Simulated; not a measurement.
# AlH3 (SMILES [AlH3]) at HSE06/6-31G(d) (spherical functions)

What is the electronic atomisation energy of AlH3 at HSE06/6-31G* (spherical functions)? 

The results are computed with an electronic-structure code.

74 further runs of the same task are left out: 3 that didn't finish, 71 set aside as unsound or not needed.

**1. The system as given**

The species is AlH3 (4 atoms), meant as a singlet with charge 0. As SMILES, `[AlH3]`. Geometry: relaxed at PBE0-D4/def2-TZVP.

Bond lengths: Al1–H2 1.586 Å, Al1–H3 1.586 Å, Al1–H4 1.586 Å. Angles: H2–Al1–H3 120.0°, H2–Al1–H4 120.0°, H3–Al1–H4 120.0°.

**2. The energy at HSE06/6-31G(d) (spherical functions)**

The input, job.yaml:

```yaml
crystal:
  periodic: [false, false, false]
  atoms:
    - {symbol: Al, position_ang: [0.013700, -0.014800, -0.005100]}
    - {symbol: H, position_ang: [0.633200, 0.670900, 1.283600]}
    - {symbol: H, position_ang: [-1.340800, -0.832000, 0.105100]}
    - {symbol: H, position_ang: [0.749400, 0.115700, -1.403900]}
basis:
  gaussian:
    orbitals: 6-31G_st_-spherical.json
accuracy: high
magnetization:
  spin_polarized: false
  initial_magnetization: 0
total_charge: 0
hamiltonian:
  xc: hse06
```

The basis set 6-31G* is read from a file made from the Basis Set Exchange's data (not shown).

On the command line:

```bash
$ dft run job.yaml --threads 1 --pin off --max-ram 2610MiB --events-out events.jsonl --progress --plain --runs-dir runs
```

The log of the run:

```text
Warning: RAYON_NUM_THREADS=1 ignored (pool sized by the plan → 1); use --threads N
Functional definition: HSE06
  name "HSE06"
  parameter a = 0.25
  parameter omega = 0.11/bohr
  exchange = pbe_x - a*pbe_x_sr(omega) + a*exact_x_sr(omega)
  correlation = pbe_c
453 factors; integrals over basis functions are off by at most 3.6e-9 eV
73 factors; integrals over basis functions are off by at most 7.9e-10 eV
mean field evaluation 1: about -6640.4970 eV, gradient 8.8e0 eV
mean field evaluation 2: about -6640.7934 eV, gradient 2.5e0 eV
mean field evaluation 4: about -6640.8196 eV, gradient 3.0e-1 eV
mean field evaluation 8: about -6640.8200 eV, gradient 4.2e-4 eV
mean field -6640.82004466 eV, -244.0456353317 hartree, gradient 4.8e-8 eV, S^2 0.000000; 0 other end points of the search recorded, 0 dependent functions left out
reference -6640.82004859 eV, -244.0456354761 hartree; 8, 8 occupied and 16, 16 virtual orbitals, 453 factors
Total energy: -6640.82004859 eV, -244.0456354761 hartree
```

Wall time 0.88 s (1 thread of Arm Neoverse V2, shared host).

**3. The Al atom, same level**

The input, input.yaml:

```yaml
crystal:
  periodic: [false, false, false]
  atoms:
    - symbol: Al
      position_ang: [0.000000, 0.000000, 0.000000]
basis:
  gaussian: {orbitals: 6-31G_st_-spherical.json}
magnetization: {spin_polarized: true, initial_magnetization: 1}
hamiltonian: {xc: hse06}
accuracy: high
```

The basis set 6-31G* is read from a file made from the Basis Set Exchange's data (not shown).

Run the same way, it converges to -242.22380 Eh (log not shown).

**4. The H atom, same level**

The input, in.yaml:

```yaml
crystal:
  periodic: [false, false, false]
  atoms:
    - symbol: H
      position_ang: [0.000000, 0.000000, 0.000000]
basis:
  gaussian: {orbitals: "6-31G*"}
magnetization: {spin_polarized: true, initial_magnetization: 1}
hamiltonian: {xc: {name: HSE06}}
accuracy: high
```

Run the same way, it converges to -0.49883 Eh (log not shown).

**5. What came out**

At HSE06/6-31G* (spherical functions):

| quantity | value |
| --- | --- |
| molecule: total energy | -244.04564 Eh |
| Al atom: total energy | -242.22380 Eh |
| Al atom: ⟨S²⟩ | 0.753 |
| H atom: total energy | -0.49883 Eh |
| H atom: ⟨S²⟩ | 0.750 |
| electronic atomisation energy | 8.853 eV |

What this shows: Taking the molecule apart into free atoms costs 8.85 eV (204 kcal/mol), before zero-point energy and without spin-orbit coupling.
